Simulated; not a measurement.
# TiNbB2: one candidate of a structure search, part 2 of 2

Where does this trial cell of TiNbB2 go when cell and atoms are let free?

DFT PBE, scalar-relativistic, plane waves, PAW. The steps go on from the part before.

## (4) Spin check on a coarse mesh

File input.yaml:

```yaml
crystal:
  lattice:
    - [3.8526527987, 0.0, 0.0]
    - [-1.9263263993, 3.3364951956, 0.0]
    - [0.0, 0.0, 4.9522253424]
  atoms:
    - { symbol: Ti, position: [0.0, 0.0, 0.0], spin: 1.0 }
    - { symbol: Nb, position: [0.0, 0.0, 0.5], spin: 1.0 }
    - { symbol: B, position: [0.3333333333, 0.6666666667, 0.5] }
    - { symbol: B, position: [0.6666666667, 0.3333333333, 0.5] }
basis:
  ecutwfc: 420
kpoints:
  mp_grid: { grid: [6, 6, 4] }
hamiltonian:
  xc: pbe
scf:
  occupations: { method: gaussian, width: 0.1 }
  lower_state_search: "off"
output:
  forces: true
  stress: true
  eigenvalues: true
  populations: true
magnetization:
  spin_polarized: true
```

Launch:

```console
$ dft run input.yaml --threads 1 --pin off --max-ram 2560MiB --backend cpu --events-out ev --progress --plain --runs-dir out
```

The log of the run, shortened:

```text
[...]
SCF converged after 20 iterations
Magnetization: -0.0000 μB (15.5000 up, 15.5000 down)
Absolute magnetization: 0.0000 μB (∫|ρ↑−ρ↓|, with the PAW one-centre terms)
Spin contamination: 0.0000 ħ² per cell (⟨S²⟩ above its minimum at these occupations)
[...]
       -0.000000       0.345609       0.000000
        0.000000       0.000000       0.080142
  P = ⅓ Tr σ = 0.2571 GPa (2.571 kbar)
--- Band table (eV; the first three rows and the last of 42) ---
[... band rows left out ...]
[...]
--- Löwdin populations: 4 sites ---
  site symbol       q [e]    m [muB]
     0     Ti     11.3533    -0.0000
     1     Nb     13.0730    -0.0000
     2      B      3.2366     0.0000
     3      B      3.2366     0.0000
  spilling = 0.003241 (of n_electrons = 31.000000)
```

Run time: 27 s. Hardware: 1 thread of Intel Xeon at 2.50GHz (Skylake/Cascade Lake), shared host; peak memory 0.38 GiB.

By site:

```tsv
atom	Löwdin electrons
Ti1	11.35
Nb2	13.07
B3	3.24
B4	3.24
```

The same cell is solved with trial moments on Nb and Ti. The largest site moment that stays is 0.00 μB and the cell's total 0.00 μB. The workflow keeps spin only above 0.25 μB on a site, so the next run goes without spin.

## (5) Relaxation on the finer mesh

The end of the coarse run is made exact in the group found at a tolerance of 0.06 Å and reduced to its primitive cell.

File input.yaml:

```yaml
crystal:
  lattice:
    - [3.8526527987, 0.0, 0.0]
    - [-1.9263263993, 3.3364951956, 0.0]
    - [0.0, 0.0, 4.9522253424]
  atoms:
    - { symbol: Ti, position: [0.0, 0.0, 0.0] }
    - { symbol: Nb, position: [0.0, 0.0, 0.5] }
    - { symbol: B, position: [0.3333333333, 0.6666666667, 0.5] }
    - { symbol: B, position: [0.6666666667, 0.3333333333, 0.5] }
basis:
  ecutwfc: 420
kpoints:
  mp_grid: { grid: [12, 12, 10] }
hamiltonian:
  xc: pbe
scf:
  occupations: { method: gaussian, width: 0.1 }
output:
  forces: true
  stress: true
  eigenvalues: true
  write_density: true
  write_potential: true
  elf: true
  volumetric_format: npy
relax:
  adjacent_minimum: "off"
  f_tol: 0.01
  max_steps: 80
  cell: { stress_tol: 0.05 }
```

Launch:

```console
$ dft run input.yaml --threads 1 --pin off --max-ram 2560MiB --backend cpu --events-out ev --progress --plain --runs-dir out
```

The log of the run:

```text
Warning: RAYON_NUM_THREADS=1 ignored (pool sized by the plan → 1); use --threads N
[... 10 set-up lines as earlier in the session ...]
Crystal: 4 atoms, lattice volume = 63.658 Å³
Basis set: ecut = 420 eV, 1241 PW (Γ), exchange–correlation on 54×54×72 points (8 copies of the dense FFT grid, shifted against one another)
Bands: 20, of which v1, the nominal top of the filled ones, is band 16 counted from 1 (15 counted from 0)
[... 1 set-up line as earlier in the session ...]
Space group: P6/mmm (ITA 191), of the structure as read, at distance tolerance 4.0e-5 Å
k-points: 114 of 1440
[... 10 set-up lines as earlier in the session ...]
SCF iter   1: F=—  HF=-7358.074636 eV  |F-HF|=—  |Δ(HF+E_count)|=         —  Δρ=1.27e-2  dr2=2.25e-1  ethr=1.77e-3  ⟨swp⟩=4.5  Hψ=10023  notcnv=0
preconditioner: auto → Kerker (q_TF=auto, 2.420 Å⁻¹)  [metal: Δε(μ)=0.001 eV  Ē_g=4.479 eV  σ=0.100 eV  W_gap=0.00  n_scr=20 (ndim 8)  ℏωp=18.0 eV  f_vac=0.000  D(μ)=4.00/eV (n_scr^D=40)]
SCF iter   2: F=—  HF=-7358.046676 eV  |F-HF|=—  |Δ(HF+E_count)|=   2.80e-2  Δρ=5.17e-3  dr2=3.68e-2  ethr=7.25e-4  ⟨swp⟩=1.3  Hψ=3236  notcnv=0  defer=1
SCF iter   3: F=—  HF=-7358.040092 eV  |F-HF|=—  |Δ(HF+E_count)|=   6.58e-3  Δρ=1.31e-3  dr2=1.93e-3  ethr=1.19e-4  ⟨swp⟩=2.0  Hψ=2856  notcnv=0  defer=1
SCF iter   4: F=—  HF=-7358.039773 eV  |F-HF|=—  |Δ(HF+E_count)|=   3.19e-4  Δρ=3.68e-4  dr2=1.33e-4  ethr=6.24e-6  ⟨swp⟩=2.0  Hψ=2940  notcnv=0  defer=1
SCF iter   5: F=—  HF=-7358.039756 eV  |F-HF|=—  |Δ(HF+E_count)|=   1.69e-5  Δρ=1.13e-4  dr2=1.15e-5  ethr=4.30e-7  ⟨swp⟩=2.0  Hψ=3030  notcnv=0  defer=1
SCF iter   6: F=—  HF=-7358.039756 eV  |F-HF|=—  |Δ(HF+E_count)|=   6.51e-7  Δρ=3.85e-5  dr2=1.21e-6  ethr=3.72e-8  ⟨swp⟩=2.2  Hψ=3138  notcnv=0
SCF iter   7: F=-7358.039756 eV  HF=-7358.039756 eV  |F-HF|=7.11e-10  |Δ(HF+E_count)|=   1.20e-7  Δρ=9.51e-6  dr2=4.18e-8  ethr=3.23e-10  ⟨swp⟩=6.5  Hψ=14099  notcnv=0
SCF 1 converged in 7 iterations: F = -7358.039756 eV  dr2 = 4.18e-8
relax step   1: F+E_penalty+E_count = -7358.03975620 eV  Δ(F+E_penalty+E_count) = +0.000e0 eV  max|allowed force component| = 1.249e-16 eV/Å  Δτ_max = 0.0000 Å  P = +1.010 GPa  Ω = 63.658 Å³  (7 SCF iters, dr2 threshold 1.00e-7 eV, accepted)
Crystal: 4 atoms, lattice volume = 64.347 Å³
Basis set: ecut = 420 eV, 1265 PW (Γ), exchange–correlation on 54×54×72 points (8 copies of the dense FFT grid, shifted against one another)
[... 2 set-up lines as earlier in the session ...]
iter 1 solved again at ethr=2.23e-5 eV; its pass at ethr=3.10e-3 eV (dr2=6.90e-3 eV) is discarded
SCF iter   1: F=—  HF=-7358.044542 eV  |F-HF|=—  |Δ(HF+E_count)|=         —  Δρ=1.97e-3  dr2=7.26e-3  ethr=2.23e-5  ⟨swp⟩=2.1  Hψ=12096  notcnv=0
preconditioner: auto → Kerker (q_TF=auto, 2.416 Å⁻¹)  [metal: Δε(μ)=0.019 eV  Ē_g=4.427 eV  σ=0.100 eV  W_gap=0.10  n_scr=20 (ndim 8)  ℏωp=17.9 eV  f_vac=0.000  D(μ)=4.41/eV (n_scr^D=52)]
SCF iter   2: F=—  HF=-7358.043958 eV  |F-HF|=—  |Δ(HF+E_count)|=   5.84e-4  Δρ=8.08e-4  dr2=1.39e-3  ethr=2.23e-5  ⟨swp⟩=1.1  Hψ=2288  notcnv=0
SCF iter   3: F=—  HF=-7358.043762 eV  |F-HF|=—  |Δ(HF+E_count)|=   1.96e-4  Δρ=2.19e-4  dr2=7.66e-5  ethr=4.47e-6  ⟨swp⟩=1.6  Hψ=2390  notcnv=0
SCF iter   4: F=—  HF=-7358.043742 eV  |F-HF|=—  |Δ(HF+E_count)|=   2.05e-5  Δρ=6.12e-5  dr2=3.41e-6  ethr=2.47e-7  ⟨swp⟩=2.1  Hψ=2799  notcnv=0
iter 5 did not close the SCF: its close was put off for the readings that it lacked (scf_convergence_deferred on its scf_iter line)
SCF iter   5: F=-7358.043742 eV  HF=-7358.043742 eV  |F-HF|=4.46e-8  |Δ(HF+E_count)|=   3.24e-8  Δρ=1.83e-5  dr2=2.20e-7  ethr=1.10e-8  ⟨swp⟩=2.6  Hψ=3546  notcnv=0
SCF iter   6: F=-7358.043742 eV  HF=-7358.043742 eV  |F-HF|=1.97e-9  |Δ(HF+E_count)|=   8.33e-8  Δρ=3.70e-6  dr2=1.26e-8  ethr=7.08e-10  ⟨swp⟩=6.0  Hψ=13778  notcnv=0
SCF 2 converged in 6 iterations: F = -7358.043742 eV  dr2 = 1.26e-8
relax step   2: F+E_penalty+E_count = -7358.04374185 eV  Δ(F+E_penalty+E_count) = -3.986e-3 eV  max|allowed force component| = 1.480e-16 eV/Å  Δτ_max = 0.0000 Å  P = +0.043 GPa  Ω = 64.347 Å³  energy of the carried Pulay correction = -3.349e-4 eV  (6 SCF iters, dr2 threshold 4.00e-7 eV, accepted)
Crystal: 4 atoms, lattice volume = 64.495 Å³
iter 1 solved again at ethr=1.98e-6 eV; its pass at ethr=3.10e-3 eV (dr2=6.13e-4 eV) is discarded
SCF iter   1: F=—  HF=-7358.044296 eV  |F-HF|=—  |Δ(HF+E_count)|=         —  Δρ=6.97e-4  dr2=6.74e-4  ethr=1.98e-6  ⟨swp⟩=2.0  Hψ=12749  notcnv=0
preconditioner: auto → Kerker (q_TF=auto, 2.415 Å⁻¹)  [metal: Δε(μ)=0.007 eV  Ē_g=4.427 eV  σ=0.100 eV  W_gap=0.04  n_scr=20 (ndim 8)  ℏωp=17.9 eV  f_vac=0.000  D(μ)=4.31/eV (n_scr^D=40)]
SCF iter   2: F=—  HF=-7358.044216 eV  |F-HF|=—  |Δ(HF+E_count)|=   8.03e-5  Δρ=2.96e-4  dr2=1.19e-4  ethr=1.98e-6  ⟨swp⟩=1.4  Hψ=2342  notcnv=0
SCF iter   3: F=—  HF=-7358.044189 eV  |F-HF|=—  |Δ(HF+E_count)|=   2.76e-5  Δρ=1.00e-4  dr2=1.63e-5  ethr=3.83e-7  ⟨swp⟩=1.2  Hψ=2312  notcnv=0
SCF iter   4: F=—  HF=-7358.044184 eV  |F-HF|=—  |Δ(HF+E_count)|=   4.13e-6  Δρ=3.58e-5  dr2=1.32e-6  ethr=5.26e-8  ⟨swp⟩=2.0  Hψ=2831  notcnv=0
iter 5 did not close the SCF: its close was put off for the readings that it lacked (scf_convergence_deferred on its scf_iter line)
SCF iter   5: F=-7358.044184 eV  HF=-7358.044184 eV  |F-HF|=6.99e-9  |Δ(HF+E_count)|=   1.80e-7  Δρ=1.20e-5  dr2=9.97e-8  ethr=4.25e-9  ⟨swp⟩=2.0  Hψ=3084  notcnv=0
SCF iter   6: F=-7358.044184 eV  HF=-7358.044184 eV  |F-HF|=1.96e-9  |Δ(HF+E_count)|=   1.05e-8  Δρ=3.33e-6  dr2=5.03e-9  ethr=3.22e-10  ⟨swp⟩=6.0  Hψ=14072  notcnv=0
SCF 3 converged in 6 iterations: F = -7358.044184 eV  dr2 = 5.03e-9
relax step   3: F+E_penalty+E_count = -7358.04418428 eV  Δ(F+E_penalty+E_count) = -4.424e-4 eV  max|allowed force component| = 1.665e-16 eV/Å  Δτ_max = 0.0000 Å  P = -0.095 GPa  Ω = 64.495 Å³  energy of the carried Pulay correction = -4.037e-4 eV  (6 SCF iters, dr2 threshold 4.00e-7 eV, accepted)
Crystal: 4 atoms, lattice volume = 64.460 Å³
iter 1 solved again at ethr=1.49e-7 eV; its pass at ethr=3.10e-3 eV (dr2=4.63e-5 eV) is discarded
SCF iter   1: F=—  HF=-7358.044283 eV  |F-HF|=—  |Δ(HF+E_count)|=         —  Δρ=2.42e-4  dr2=6.00e-5  ethr=1.49e-7  ⟨swp⟩=2.2  Hψ=12735  notcnv=0
preconditioner: auto → Kerker (q_TF=auto, 2.415 Å⁻¹)  [metal: Δε(μ)=0.003 eV  Ē_g=4.432 eV  σ=0.100 eV  W_gap=0.02  n_scr=20 (ndim 8)  ℏωp=17.9 eV  f_vac=0.000  D(μ)=4.26/eV (n_scr^D=40)]
SCF iter   2: F=—  HF=-7358.044271 eV  |F-HF|=—  |Δ(HF+E_count)|=   1.12e-5  Δρ=1.20e-4  dr2=1.37e-5  ethr=1.49e-7  ⟨swp⟩=2.0  Hψ=2756  notcnv=0
SCF iter   3: F=—  HF=-7358.044269 eV  |F-HF|=—  |Δ(HF+E_count)|=   2.88e-6  Δρ=2.71e-5  dr2=7.41e-7  ethr=4.42e-8  ⟨swp⟩=2.0  Hψ=2717  notcnv=0
SCF iter   4: F=—  HF=-7358.044268 eV  |F-HF|=—  |Δ(HF+E_count)|=   1.40e-7  Δρ=8.78e-6  dr2=9.43e-8  ethr=2.39e-9  ⟨swp⟩=1.9  Hψ=2577  notcnv=0
iter 5 did not close the SCF: its close was put off for the readings that it lacked (scf_convergence_deferred on its scf_iter line)
SCF iter   5: F=-7358.044268 eV  HF=-7358.044268 eV  |F-HF|=2.61e-9  |Δ(HF+E_count)|=   8.97e-9  Δρ=2.51e-6  dr2=7.17e-9  ethr=3.04e-10  ⟨swp⟩=2.2  Hψ=2771  notcnv=0
SCF iter   6: F=-7358.044268 eV  HF=-7358.044268 eV  |F-HF|=6.42e-10  |Δ(HF+E_count)|=  2.64e-11  Δρ=1.07e-6  dr2=8.45e-10  ethr=2.31e-11  ⟨swp⟩=5.0  Hψ=11812  notcnv=0
SCF 4 converged in 6 iterations: F = -7358.044268 eV  dr2 = 8.45e-10
relax step   4: F+E_penalty+E_count = -7358.04426845 eV  Δ(F+E_penalty+E_count) = -8.417e-5 eV  max|allowed force component| = 2.035e-16 eV/Å  Δτ_max = 0.0000 Å  P = +0.003 GPa  Ω = 64.460 Å³  energy of the carried Pulay correction = -3.853e-4 eV  (6 SCF iters, dr2 threshold 8.50e-8 eV, accepted)
[... 1 set-up line as earlier in the session ...]
iter 1 solved again at ethr=7.38e-8 eV; its pass at ethr=3.10e-3 eV (dr2=2.29e-5 eV) is discarded
SCF iter   1: F=—  HF=-7358.044655 eV  |F-HF|=—  |Δ(HF+E_count)|=         —  Δρ=8.33e-5  dr2=1.46e-7  ethr=7.38e-8  ⟨swp⟩=4.0  Hψ=16216  notcnv=0
preconditioner: auto → Kerker (q_TF=auto, 2.415 Å⁻¹)  [metal: Δε(μ)=0.006 eV  Ē_g=4.431 eV  σ=0.100 eV  W_gap=0.03  n_scr=20 (ndim 8)  ℏωp=17.9 eV  f_vac=0.000  D(μ)=4.25/eV (n_scr^D=40)]
SCF iter   2: F=—  HF=-7358.044672 eV  |F-HF|=—  |Δ(HF+E_count)|=   1.67e-5  Δρ=4.24e-5  dr2=3.57e-8  ethr=4.72e-10  ⟨swp⟩=2.3  Hψ=3437  notcnv=0
SCF iter   3: F=—  HF=-7358.044678 eV  |F-HF|=—  |Δ(HF+E_count)|=   6.50e-6  Δρ=1.62e-6  dr2=2.52e-10  ethr=1.15e-10  ⟨swp⟩=2.0  Hψ=3069  notcnv=0
iter 4 did not close the SCF: its close was put off for the readings that it lacked (scf_convergence_deferred on its scf_iter line)
SCF iter   4: F=-7358.044678 eV  HF=-7358.044678 eV  |F-HF|=2.36e-11  |Δ(HF+E_count)|=   6.30e-9  Δρ=2.32e-7  dr2=2.11e-11  ethr=1.00e-12  ⟨swp⟩=2.1  Hψ=3310  notcnv=0
iter 5 did not close the SCF: its close was put off for the readings that it lacked (scf_convergence_deferred on its scf_iter line)
SCF iter   5: F=-7358.044678 eV  HF=-7358.044678 eV  |F-HF|=0.00e0  |Δ(HF+E_count)|=  2.46e-11  Δρ=5.83e-8  dr2=2.78e-12  ethr=1.00e-12  ⟨swp⟩=1.0  Hψ=2280  notcnv=0
iter 6 did not close the SCF: its close was put off for the readings that it lacked (scf_convergence_deferred on its scf_iter line)
SCF iter   6: F=-7358.044678 eV  HF=-7358.044678 eV  |F-HF|=0.00e0  |Δ(HF+E_count)|=  1.82e-12  Δρ=1.60e-8  dr2=1.94e-13  ethr=1.00e-12  ⟨swp⟩=1.0  Hψ=2280  notcnv=0
iter 7 did not close the SCF: its close was put off for the readings that it lacked (scf_convergence_deferred on its scf_iter line)
SCF iter   7: F=-7358.044678 eV  HF=-7358.044678 eV  |F-HF|=9.09e-13  |Δ(HF+E_count)|=  9.09e-13  Δρ=4.69e-9  dr2=2.05e-14  ethr=1.00e-12  ⟨swp⟩=1.0  Hψ=2280  notcnv=0
SCF iter   8: F=-7358.044678 eV  HF=-7358.044678 eV  |F-HF|=9.09e-13  |Δ(HF+E_count)|=  1.82e-12  Δρ=1.65e-9  dr2=2.51e-15  ethr=1.00e-12  ⟨swp⟩=2.4  Hψ=6708  notcnv=0
SCF 5 converged in 8 iterations: F = -7358.044678 eV  dr2 = 2.51e-15
relax step   5: F+E_penalty+E_count = -7358.04467831 eV  Δ(F+E_penalty+E_count) = -4.099e-4 eV  max|allowed force component| = 2.868e-16 eV/Å  Δτ_max = 0.0000 Å  P = +0.008 GPa  Ω = 64.460 Å³  stress off target by 1.57e-2 GPa  SCF on the basis re-selected at this cell (its energy is not comparable with the rows above)  (8 SCF iters)
basis re-selected at this cell: Δ(F+E_penalty+E_count) = -4.099e-4 eV, ΔP = +0.005 GPa vs the last step (what re-selecting the basis moved, of the pressure what is left beyond the Pulay correction that the steps carried, after the strain that the cell walked since its last selection, with what the two solves' SCF thresholds leave and, on support functions, any second-order correction that the steps lacked; it is no measure of the basis error at this ecutwfc). This SCF's stress stands 1.57e-2 GPa from its target on what of the cell is left free (relax.cell.stress_tol is 5.00e-2 GPa) and its largest allowed force component is 2.87e-16 eV/Å (relax.f_tol is 1.00e-2 eV/Å): within both
SCF converged after 8 iterations
Free energy (F): -7358.044678 eV
Harris-Foulkes:  -7358.044678 eV  (|F-HF|=9.09e-13)
Internal energy: -7358.023423 eV  (E = F + TS)
E sigma→0 (E₀):  -7358.034051 eV
Entropy (-TS):   -0.021255 eV (-5.314 meV/atom)
Fermi energy:    10.487186 eV
--- Per-component energies (eV) ---
  E_band       = -334.118215
  E_kinetic    = 759.410088
  E_local      = -2280.158450  (includes V_loc(G=0)·N_el)
  E_nonlocal   = 158.348947
  E_hartree    = 860.820580
  E_xc         = -333.357904
  E_vxc        = -406.109809  (∫ρ·V_xc dr)
  E_paw        = -4280.319737  (= ΣΔE_a)
  E_vpaw       = -287.250275  (= ΣTr[D̂ρ^β])
  E_aug_tail   = 0.000123  (compensation charges beyond the density's cutoff)
  E_ewald      = -2242.767071
  E_smearing   = -0.021255  (= −TS)
  E_closure    = 0.000000  (closes the sum)
  Σ components = -7358.044678   (vs F -7358.044678, Δ=0.00e0)
--- Forces (eV/Å), atoms counted from 1 ---
  atom   1  Ti     0.00000000     0.00000000     0.00000000
  atom   2  Nb     0.00000000     0.00000000     0.00000000
  atom   3  B     -0.00000000    -0.00000000     0.00000000
  atom   4  B      0.00000000    -0.00000000    -0.00000000
  max |Σ_I F_I| component: 5.55e-17 eV/Å
--- Stress (GPa, compression-positive) ---
        0.004805       0.000000       0.000000
        0.000000       0.004805       0.000000
        0.000000       0.000000       0.015682
  P = ⅓ Tr σ = 0.0084 GPa (0.084 kbar)
--- Band table (eV; the first three rows and the last of 114) ---
  k-point 0: bands = ["-46.8945", "-43.3881", "-23.2843", "-23.2843", "-23.1682", "-19.6921", "-19.6921", "-19.4542", "0.0270", "5.3041", "5.3041", "7.3940", "7.5245", "9.3080", "9.5571", "9.5571", "10.3622", "10.9674", "10.9674", "14.0516"]
  k-point 1: bands = ["-46.8941", "-43.3889", "-23.2840", "-23.2840", "-23.1502", "-19.6926", "-19.6926", "-19.4796", "0.0411", "5.3083", "5.3083", "6.9188", "7.9962", "9.5006", "9.6274", "9.6274", "10.3700", "10.9497", "10.9497", "13.7582"]
  k-point 2: bands = ["-46.8930", "-43.3912", "-23.2834", "-23.2834", "-23.1020", "-19.6938", "-19.6938", "-19.5471", "0.0786", "5.3192", "5.3192", "6.4200", "8.5689", "9.8357", "9.8357", "9.9640", "10.3909", "10.9035", "10.9035", "13.1807"]
  k-point 113: bands = ["-46.8883", "-43.3898", "-23.2989", "-23.2989", "-22.9634", "-19.7998", "-19.7998", "-19.7156", "3.4993", "3.4993", "5.7374", "7.3377", "7.3377", "10.2895", "10.2895", "11.2135", "11.2135", "11.2626", "11.2665", "11.4421"]
--- Relaxed structure (4 steps of the walk, 4 accepted, 1 SCFs on fresh bases) ---
  F+E_penalty+E_count = -7358.04467831 eV   max|allowed force component| = 2.868e-16 eV/Å   (the final SCF, on the basis selected at the relaxed cell)
  cell:  # Å, volume = 64.4604 Å³
    - [3.85300546090579, -2.8870146490780684e-11, 0.0]
    - [-1.9265027304278928, 3.336800610079019, 0.0]
    - [0.0, 0.0, 5.013751820628216]
  atoms:
    - { symbol: Ti, position: [-1.1640831923870676e-34, -7.035008241067874e-35, 0.0] }
    - { symbol: Nb, position: [1.4279690577035474e-35, -6.012827555146711e-37, 0.5000000000000001] }
    - { symbol: B, position: [0.33333333333333337, 0.6666666666666669, 0.5000000000000001] }
    - { symbol: B, position: [0.6666666666666669, 0.33333333333333337, 0.5000000000000001] }
```

Run time: 2.4 min. Hardware: 1 thread of Intel Xeon at 2.50GHz (Skylake/Cascade Lake), shared host; peak memory 0.47 GiB.

Relaxation path:

| step | E - E(step 1) (eV/cell) | largest force component (eV/Å) | pressure (GPa) | volume (Å³) |
| --- | --- | --- | --- | --- |
| 1 | 0.0000 | 0.0000 | 1.01 | 63.66 |
| 2 | -0.0040 | 0.0000 | 0.04 | 64.35 |
| 3 | -0.0044 | 0.0000 | -0.10 | 64.49 |
| 4 | -0.0045 | 0.0000 | 0.00 | 64.46 |
| 5 | -0.0049 | 0.0000 | 0.01 | 64.46 |

Step 1 is the start. Step 5 repeats the geometry before it on a plane-wave basis chosen anew for that cell, so its energy need not be comparable with the rows above.

|  | before | after | change |
| --- | --- | --- | --- |
| a (Å) | 3.853 | 3.853 | 0.0 % |
| b (Å) | 3.853 | 3.853 | 0.0 % |
| c (Å) | 4.952 | 5.014 | +1.2 % |
| volume (Å³/atom) | 15.91 | 16.12 | +1.3 % |
| shortest distance (Å) | 2.224 | 2.225 | 0.0 % |
| space group (0.01 Å) | P6/mmm | P6/mmm | same |

Forces and stress were held to the start's 24 operations: a distortion of lower symmetry was not tested.

Density in a lattice plane of the grid's cell (edges 3.85 and 3.85 Å, at 0.500 of the third edge), which holds Nb and B.

Ten even steps from ' ' (0.30 e/Å³) to '@' (5.25 e/Å³):
```
@@@@%%**--..                        ..==##@@@@@@
@@%%**--..                        ..::==##@@@@@@
##++--..                          ..::==**##%%%%
--::..                              ..--====++==
..                                  ....::::::..
                                                
                                                
                                                
                                                
                                                
                                                
                                                
                                                
                                                
....::::::....                                  
--==++====--..                              ..::
##%%%%##**==::..                          ..--++
@@@@@@@@##==::..                        ..--**%%
@@@@@@@@##==..                        ..--**%%@@
%%@@@@%%++::..                      ..::++%%@@@@
```
Columns run along the first of these edges and rows up along the second, over one cell in 24 and 20 even steps from the bottom left corner. Atoms in the plane (fractional): Nb at (0.00, 1.00), B at (0.33, 0.67), B at (0.67, 0.33).

ELF in the same plane.

Ten even steps from ' ' (0.00) to '@' (0.77):
```
--**@@@@%%++--==++##%%@@@@%%##++----**%%@@%%**--
%%@@@@%%++--==**%%@@@@@@@@%%##++====##@@@@@@%%##
@@@@##++====##%%@@%%%%%%@@@@##++====##%%@@@@@@@@
%%**====++##@@%%**++++**%%@@##++====**##@@@@@@@@
==----++##%%%%==::..::==%%%%##++----==++**##**++
--==++##%%##==      ..==%%%%##++--------====----
==**%%%%%%++..      ::**@@%%##++================
##%%@@@@##==..    --**%%@@%%####****########****
%%@@@@@@##++====++##@@@@@@%%%%%%%%@@@@@@@@%%%%%%
@@@@@@@@%%%%%%%%%%@@@@@@@@@@@@@@%%%%%%%%%%@@@@@@
%%%%%%%%@@@@@@@@%%%%%%%%@@@@@@##++====++##@@@@@@
##****########****####%%@@%%**--    ..==##@@@@%%
==================++##%%@@**::      ..++%%%%%%**
------====--------++##%%%%==..      ==##%%##++==
==++**##**++==----++##%%%%==::..::==%%%%##++----
%%@@@@@@@@##**====++##@@%%**++++**%%@@##++====**
@@@@@@@@@@%%##====++##@@@@%%%%%%@@%%##====++##@@
%%##%%@@@@@@##====++##%%@@@@@@@@%%**==--++%%@@@@
----**%%@@%%**----++##%%@@@@%%##++==--++%%@@@@**
  --**@@@@##==--==**##%%@@%%##**==--==##@@@@**--
```
Columns run along the first of these edges and rows up along the second, over one cell in 24 and 20 even steps from the bottom left corner. Atoms in the plane (fractional): Nb at (0.00, 1.00), B at (0.33, 0.67), B at (0.67, 0.33).

Both are smooth fields of the valence electrons: close to the nuclei they are not physical.

Maxima of ELF outside the ion cores: 0.75 on the B–B line, 0.8 Å from B; 0.71 on the B–Nb line, 0.7 Å from B.

## (6) Outcome

The summary covers parts 1 to 2. Changes of volume or cell count from the first structure of part 1.

```
                              quantity                                                                       value
symmetry at the end (tolerance 0.05 Å)                                                space group P6/mmm (No. 191)
                     conventional cell  a = 3.853 Å, b = 3.853 Å, c = 5.014 Å, α = 90.00°, β = 90.00°, γ = 120.00°
                                volume                                                               16.12 Å³/atom
              energy over the elements                                                               +1.44 eV/atom
                       gap on the mesh                                                                none (metal)
```

What this shows: The space group P6/mmm (No. 191) is kept, and the volume per atom grows by 13.7 % from the first guess. The formation energy is positive, so the separate elements lie lower. No finished test with a distortion of lower symmetry is shown, so the end may be a saddle point. Other magnetic orders were not searched.
